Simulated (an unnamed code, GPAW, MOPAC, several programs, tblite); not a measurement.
# Many methods on one cell: NiSSe (Janus 1T monolayer)

NiSSe (Janus 1T monolayer), relaxed with r2SCAN in the unnamed code, was computed with several methods. In-plane lattice: a = 3.403 Å, b = 3.403 Å, γ = 120.0°; thickness between the outer nuclei 2.43 Å. Around Ni lie 3 S at 2.27 Å and 3 Se at 2.35 Å; around S lie 3 Ni at 2.27 Å; around Se lie 3 Ni at 2.35 Å. The cell comes from a prototype generator: it can be a known phase or a hypothetical one. Spin polarisation is off.

```xyz
3
Lattice="3.4028 0.0000 0.0000 -1.7014 2.9469 0.0000 0.0000 0.0000 29.4949" Properties=species:S:1:pos:R:3 pbc="T T F"
Ni    0.0000    0.0000    9.0486
S     0.0000    1.9646   10.1931
Se    1.7014    0.9823    7.7583
```
Two periodic directions, a and b.

Gaps and times are for a single point on this cell. Times are rough, from shared hosts (Arm Neoverse V1), and each method has its own mesh and cell size. PM6 (MOPAC) and PM7 (MOPAC): levels, charges or heat of formation failed a check of plausibility, so no values are given. PM6 (MOPAC), PM7 (MOPAC), GFN1-xTB (tblite), GFN2-xTB (tblite) treat a cluster of cells at its zone centre, which samples few k points: where these miss a band edge, the gap comes out too large for that reason alone. Gaps from k meshes are read at a limited set of points (mesh, symmetry points, PBE's band edges), so each method's own least gap may be somewhat smaller. xTB and the PM methods were fitted mostly to molecules, and can miss a solid's gap by electronvolts. Minimal bases can be far off for gaps. The open d shell was run without spin, which may not be the ground state of these methods, hybrids least of all. GLLB-SC's gap includes the derivative discontinuity. d marks a direct gap, i an indirect one (no mark: not told apart), a dash a value that wasn't computed or didn't pass its checks.

| method | kind | gap (eV) | atoms computed | processor time |
| --- | --- | --- | --- | --- |
| GFN1-xTB (tblite) | tight binding | 0.46 | 27 | – |
| GFN2-xTB (tblite) | tight binding | 0.04 | 27 | – |
| light PBE (260 eV and a coarse mesh) | light plane-wave | 0.18 i | 3 | 5 s |
| PM6 (MOPAC) | semi-empirical | – | 27 | – |
| PBE/single zeta (GPAW) | small basis | 0.86 i | 3 | – |
| PBE | semilocal | 0.26 i | 3 | 18 s |
| PM7 (MOPAC) | semi-empirical | – | 27 | – |
| r2SCAN | semilocal | 0.39 i | 3 | 53 s |
| GLLB-SC (GPAW) | model potential | 0.32 | 3 | – |

The runs are scalar-relativistic, without spin-orbit coupling.
